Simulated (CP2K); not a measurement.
# C2H5BClF (SMILES BC(F)CCl): AM1

Aim: the energy change on altering one bond length of C2H5BClF at AM1, from 2 runs. 

The calculation is run with CP2K 2026.2.

3 further runs of the same task are left out: 2 that didn't finish, 1 set aside as unsound or not needed.

### 1 The molecule

C2H5BClF has 10 atoms, charge 0, and is taken as a singlet. SMILES: `BC(F)CCl`. The coordinates come from a PBE0-D4/def2-TZVP relaxation. This is one conformer, not always the lowest.

Bond lengths: B1–C2 1.558 Å, C2–F3 1.386 Å, C2–C4 1.509 Å, C4–Cl5 1.782 Å, B1–H6 1.192 Å, B1–H7 1.195 Å, C2–H8 1.109 Å, C4–H9 1.090 Å, C4–H10 1.089 Å. Some angles: B1–C2–F3 113.9°, B1–C2–C4 115.3°, F3–C2–C4 109.7°, C2–C4–Cl5 112.6°, B1–C2–H8 102.6°, F3–C2–H8 107.0°, C4–C2–H8 107.5°, C2–B1–H6 120.8°, C2–B1–H7 118.2°, C2–C4–H9 110.7°.

### 2 The energy at AM1

The input, qs.inp:

```
&GLOBAL
  PROJECT qs
  RUN_TYPE ENERGY
  PRINT_LEVEL MEDIUM
&END
&FORCE_EVAL
  METHOD Quickstep
  &DFT
    CHARGE 0
    MULTIPLICITY 1
    &QS
      METHOD AM1
      EPS_DEFAULT 1.0E-10
      &SE
        &COULOMB
          CUTOFF [angstrom] 50
          RC_RANGE [angstrom] 0
        &END
        &EXCHANGE
          CUTOFF [angstrom] 50
          RC_RANGE [angstrom] 0
        &END
      &END
    &END
    &POISSON
      PERIODIC NONE
      POISSON_SOLVER ANALYTIC
    &END
    &SCF
      SCF_GUESS ATOMIC
      EPS_SCF 1.0E-07
      MAX_SCF 40
      &OT ON
        MINIMIZER CG
        PRECONDITIONER FULL_ALL
      &END
      &OUTER_SCF
        EPS_SCF 1.0E-07
        MAX_SCF 10
      &END
    &END
    &PRINT
      &MOMENTS
        PERIODIC F
        REFERENCE COM
        MAX_MOMENT 1
      &END
      &MO_CUBES
        NLUMO 5
        NHOMO -1
        WRITE_CUBE F
      &END
      &HIRSHFELD OFF
      &END
    &END
  &END
  &SUBSYS
    &CELL
      ABC [angstrom] 16.4 14.9 14.6
      PERIODIC NONE
    &END
    &COORD
      B      6.681600     6.717800     6.986100
      C      8.169700     6.932700     7.393800
      F      8.511100     6.349200     8.603300
      C      8.646100     8.364400     7.367300
      Cl    10.419500     8.497300     7.473600
      H      5.980500     5.978700     7.604200
      H      6.283400     7.257200     5.996700
      H      8.719300     6.383300     6.602200
      H      8.239300     8.921300     8.211000
      H      8.340600     8.842300     6.437600
    &END
  &END
&END
```

Run with:

```sh
$ OMP_NUM_THREADS=1 cp2k.psmp -i qs.inp > qs.out 2>&1
```

Standard output:

```text
CP2K| version string:                                       CP2K version 2026.2
 CP2K| Input file name                                                    qs.inp

 GLOBAL| Basis set file name                                           BASIS_SET
 GLOBAL| Potential file name                                           POTENTIAL
 GLOBAL| Coordinate file name                                      __STD_INPUT__
 GLOBAL| Method name                                                        CP2K
 GLOBAL| Project name                                                         qs
 GLOBAL| Run type                                                         ENERGY
 GLOBAL| FFT library                                                       FFTW3
 GLOBAL| Diagonalization library                                       ScaLAPACK
 GLOBAL| Global print level                                               MEDIUM
 GLOBAL| Total number of message passing processes                             1
 GLOBAL| Number of threads for this process                                    1
 GLOBAL| CPU model name                                                  UNKNOWN

 CELL| Volume [angstrom^3]:                                          3567.656000
 CELL| Vector a [angstrom]:      16.400     0.000     0.000   |a| =    16.400000
 CELL| Vector b [angstrom]:       0.000    14.900     0.000   |b| =    14.900000
 CELL| Vector c [angstrom]:       0.000     0.000    14.600   |c| =    14.600000
 CELL| Angle (b,c), alpha [degree]:                                    90.000000
 CELL| Angle (a,c), beta  [degree]:                                    90.000000
 CELL| Angle (a,b), gamma [degree]:                                    90.000000
 CELL| Numerically orthorhombic:                                             YES
 CELL| Periodicity                                                          NONE

 GENERATE|  Preliminary Number of Bonds generated:                             0
 GENERATE|  Achieved consistency in connectivity generation.

                                   2008 - 2015

 SEMIEMPIRICAL|                             Coulomb Integral cutoff/taper values
 SEMIEMPIRICAL| Cutoff [a.u.]                                             94.486
 SEMIEMPIRICAL| Taper  [a.u.]                                             94.486
 SEMIEMPIRICAL| Range  [a.u.]                                              0.000

 SEMIEMPIRICAL|                            Exchange Integral cutoff/taper values
 SEMIEMPIRICAL| Cutoff [a.u.]                                             94.486
 SEMIEMPIRICAL| Taper  [a.u.]                                             94.486
 SEMIEMPIRICAL| Range  [a.u.]                                              0.000

 ATOMIC KIND INFORMATION

  1. Atomic kind: B                                     Number of atoms:       1

     Orbital Basis Set                                              Boron_STO-6G

       Number of orbital shell sets:                                           2
       Number of orbital shells:                                               2
       Number of primitive Cartesian functions:                               12
       Number of Cartesian basis functions:                                    4
       Number of spherical basis functions:                                    4
       Norm type:                                                              2

     AE Potential information for                                          Boron
       Gaussian exponent of the core charge distribution:               2.974420
       Electronic configuration (s p d ...):                       2   1   0   0

  2. Atomic kind: C                                     Number of atoms:       2

     Orbital Basis Set                                             Carbon_STO-6G

       Number of orbital shell sets:                                           2
       Number of orbital shells:                                               2
       Number of primitive Cartesian functions:                               12
       Number of Cartesian basis functions:                                    4
       Number of spherical basis functions:                                    4
       Norm type:                                                              2

     AE Potential information for                                         Carbon
       Gaussian exponent of the core charge distribution:               3.373250
       Electronic configuration (s p d ...):                       2   2   0   0

  3. Atomic kind: F                                     Number of atoms:       1

     Orbital Basis Set                                           Fluorine_STO-6G

       Number of orbital shell sets:                                           2
       Number of orbital shells:                                               2
       Number of primitive Cartesian functions:                               12
       Number of Cartesian basis functions:                                    4
       Number of spherical basis functions:                                    4
       Norm type:                                                              2

     AE Potential information for                                       Fluorine
       Gaussian exponent of the core charge distribution:               3.858025
       Electronic configuration (s p d ...):                       2   5   0   0

  4. Atomic kind: Cl                                    Number of atoms:       1

     Orbital Basis Set                                           Chlorine_STO-6G

       Number of orbital shell sets:                                           2
       Number of orbital shells:                                               2
       Number of primitive Cartesian functions:                               12
       Number of Cartesian basis functions:                                    4
       Number of spherical basis functions:                                    4
       Norm type:                                                              2

     AE Potential information for                                       Chlorine
       Gaussian exponent of the core charge distribution:               2.040608
       Electronic configuration (s p d ...):                       2   5   0   0

  5. Atomic kind: H                                     Number of atoms:       5

     Orbital Basis Set                                           Hydrogen_STO-6G

       Number of orbital shell sets:                                           1
       Number of orbital shells:                                               1
       Number of primitive Cartesian functions:                                6
       Number of Cartesian basis functions:                                    1
       Number of spherical basis functions:                                    1
       Norm type:                                                              2

     AE Potential information for                                       Hydrogen
       Gaussian exponent of the core charge distribution:              12.500000
       Electronic configuration (s p d ...):                       1   0   0   0

 MOLECULE KIND INFORMATION

 All atoms are their own molecule, skipping detailed information

 TOTAL NUMBERS AND MAXIMUM NUMBERS

  Total number of            - Atomic kinds:                                   5
                             - Atoms:                                         10
                             - Shell sets:                                    15
                             - Shells:                                        15
                             - Primitive Cartesian functions:                 90
                             - Cartesian basis functions:                     25
                             - Spherical basis functions:                     25

  Maximum angular momentum of the orbital basis functions:                     1

 MODULE QUICKSTEP: ATOMIC COORDINATES IN ANGSTROM

   Atom Kind Element         X             Y             Z       Z(eff)     Mass
      1    1 B     5      6.681600      6.717800      6.986100   3.0000  10.8110
      2    2 C     6      8.169700      6.932700      7.393800   4.0000  12.0107
      3    3 F     9      8.511100      6.349200      8.603300   7.0000  18.9984
[... 6 lines of this table left out ...]
     10    5 H     1      8.340600      8.842300      6.437600   1.0000   1.0079

 SCF PARAMETERS         Density guess:                                    ATOMIC
                        --------------------------------------------------------
                        max_scf:                                              40
                        max_scf_history:                                       0
                        max_diis:                                              4
                        --------------------------------------------------------
                        eps_scf:                                        1.00E-07
                        eps_scf_history:                                0.00E+00
                        eps_diis:                                       0.00E+00
                        eps_eigval:                                     1.00E-05
                        --------------------------------------------------------
                        level_shift [a.u.]:                             0.000000
                        --------------------------------------------------------
                        Outer loop SCF in use
                        No variables optimised in outer loop
                        eps_scf                                         1.00E-07
                        max_scf                                               10
                        No outer loop optimization
                        step_size                                       5.00E-01

 PW_GRID| Information for grid number                                          1
 PW_GRID| Cutoff [a.u.]                                                      1.0
 PW_GRID| spherical cutoff:                                                   NO
 PW_GRID|   Bounds   1             -7       7                Points:          15
 PW_GRID|   Bounds   2             -7       7                Points:          15
 PW_GRID|   Bounds   3             -7       7                Points:          15
 PW_GRID| Volume element (a.u.^3)   7.134         Volume (a.u.^3)     24075.7364
 PW_GRID| Grid span                                                    FULLSPACE

 POISSON| Solver                                                        ANALYTIC
 POISSON| Periodicity                                                       NONE

 Extrapolation method: initial_guess

 Number of electrons:                                                         30
 Number of occupied orbitals:                                                 15
 Number of molecular orbitals:                                                15

 Number of orbital functions:                                                 25
 Number of independent orbital functions:                                     25

 SCF WAVEFUNCTION OPTIMIZATION

  ----------------------------------- OT ---------------------------------------
  Minimizer      : CG                  : conjugate gradient
  Preconditioner : FULL_ALL            : diagonalization, state selective
  Precond_solver : DEFAULT
  Line search    : 2PNT                : 2 energies, one gradient
  stepsize       :    0.15000000                  energy_gap     :    0.08000000
  eps_taylor     :   0.10000E-15                  max_taylor     :             4
  ----------------------------------- OT ---------------------------------------

  Step     Update method      Time    Convergence         Total energy    Change
  ------------------------------------------------------------------------------
     1 OT CG       0.15E+00    0.0     0.31737974       -40.6430454962 -4.06E+01
     - OT LS       0.18E+00    0.0                      -43.9918383201
     2 OT CG       0.18E+00    0.0     0.27502945       -43.7145765473 -3.07E+00
[... 75 lines of this table left out ...]
    40 OT CG       0.12E+00    0.0     0.00000646       -46.0436907596 -1.79E-09

  Leaving inner SCF loop after reaching    40 steps.

  Core-core repulsion energy [eV]:                           2156.34271597781435
  Core Hamiltonian energy [eV]:                             -2015.25890963477968
  Two-electron integral energy [eV]:                        -2787.99269955261025
  Electronic energy [eV]:                                   -3409.25525941108481

  Total energy [eV]:                                        -1252.91254343327046

  Atomic reference energy [eV]:                              1250.89854789857577
  Heat of formation [kcal/mol]:                               -46.44384404079513

  outer SCF iter =    1 RMS gradient =   0.65E-05 energy =        -46.0436907596

  ----------------------------------- OT ---------------------------------------
  Minimizer      : CG                  : conjugate gradient
  Preconditioner : FULL_ALL            : diagonalization, state selective
  Precond_solver : DEFAULT
  Line search    : 2PNT                : 2 energies, one gradient
  stepsize       :    0.15000000                  energy_gap     :    0.08000000
  eps_taylor     :   0.10000E-15                  max_taylor     :             4
  ----------------------------------- OT ---------------------------------------

  Step     Update method      Time    Convergence         Total energy    Change
  ------------------------------------------------------------------------------
     1 OT CG       0.15E+00    0.0     0.00000381       -46.0436907606 -9.44E-10
     - OT LS       0.37E+00    0.0                      -46.0436907612
     2 OT CG       0.37E+00    0.0     0.00000083       -46.0436907616 -9.98E-10
     - OT LS       0.44E+00    0.0                      -46.0436907616
     3 OT CG       0.44E+00    0.0     0.00000020       -46.0436907616 -5.63E-11
     - OT LS       0.41E+00    0.0                      -46.0436907616
     4 OT CG       0.41E+00    0.0     0.00000005       -46.0436907616 -3.16E-12

  *** SCF run converged in     4 steps ***

  Core-core repulsion energy [eV]:                           2156.34271597781435
  Core Hamiltonian energy [eV]:                             -2015.25983792483271
  Two-electron integral energy [eV]:                        -2787.99084308141755
  Electronic energy [eV]:                                   -3409.25525946554126

  Total energy [eV]:                                        -1252.91254348772713

  Atomic reference energy [eV]:                              1250.89854789857577
  Heat of formation [kcal/mol]:                               -46.44384529659445

  outer SCF iter =    2 RMS gradient =   0.46E-07 energy =        -46.0436907616
  outer SCF loop converged in   2 iterations or   86 steps

 POPULATION ANALYSIS

  # Atom   Element   Kind        Atomic population                    Net charge
       1      B         1                 2.723106                      0.276894
       2      C         2                 4.105586                     -0.105586
       4      C         2                 4.122944                     -0.122944
[... 6 lines of this table left out ...]
      10      H         5                 0.889813                      0.110187
 # Total charge                          30.000000                     -0.000000

 SE_DIPOLE| Dipole type                                             non-periodic
 SE_DIPOLE| Moment [a.u.]           0.71877527      -0.17483534       0.62554937
 SE_DIPOLE| Moment [Debye]          1.82694433      -0.44438706       1.58998775
 SE_DIPOLE| Derivative [a.u.]       0.00000000       0.00000000       0.00000000

 *** WARNING in qs_scf_post_se.F:140 :: Printing of MO cube files not ***
 *** implemented for Semi-Empirical method.                           ***

 ENERGY| Total FORCE_EVAL ( QS ) energy [hartree]            -46.043690761646104

 MEMORY| Estimated peak process memory [MiB]                                 139

 -------------------------------------------------------------------------------
 ----                             MULTIGRID INFO                            ----
 -------------------------------------------------------------------------------
 total grid count     :          2970              cutoff [a.u.]            1.00

 -------------------------------------------------------------------------------
 -                                                                             -
 -                                T I M I N G                                  -
 -                                                                             -
 -------------------------------------------------------------------------------
 SUBROUTINE                       CALLS  ASD         SELF TIME        TOTAL TIME
                                MAXIMUM       AVERAGE  MAXIMUM  AVERAGE  MAXIMUM
 CP2K                                 1  1.0    0.002    0.002    0.348    0.348
 qs_energies                          1  2.0    0.000    0.000    0.342    0.342
 scf_env_do_scf                       1  3.0    0.000    0.000    0.340    0.340
 scf_env_do_scf_inner_loop           86  4.0    0.003    0.003    0.332    0.332
 qs_scf_new_mos                      86  5.0    0.000    0.000    0.295    0.295
 qs_scf_loop_do_ot                   86  6.0    0.000    0.000    0.295    0.295
 ot_scf_mini                         86  7.0    0.000    0.000    0.274    0.274
 dbcsr_multiply_generic            1199 10.0    0.016    0.016    0.249    0.249
 ot_mini                             86  8.0    0.000    0.000    0.139    0.139
 qs_ot_get_derivative                44  9.0    0.000    0.000    0.114    0.114
 make_m2s                          2398 11.0    0.008    0.008    0.107    0.107
 qs_ot_get_p                         88  8.0    0.000    0.000    0.099    0.099
 qs_ot_get_derivative_diag           39 10.0    0.000    0.000    0.082    0.082
 multiply_cannon                   1199 11.0    0.040    0.040    0.067    0.067
 make_images                       2398 12.0    0.020    0.020    0.057    0.057
 -------------------------------------------------------------------------------

 -------------------------------------------------------------------------------
```

It took 0.54 s on 1 thread of Arm Neoverse V2, shared host.

(Part 1 of 2 ends here.)
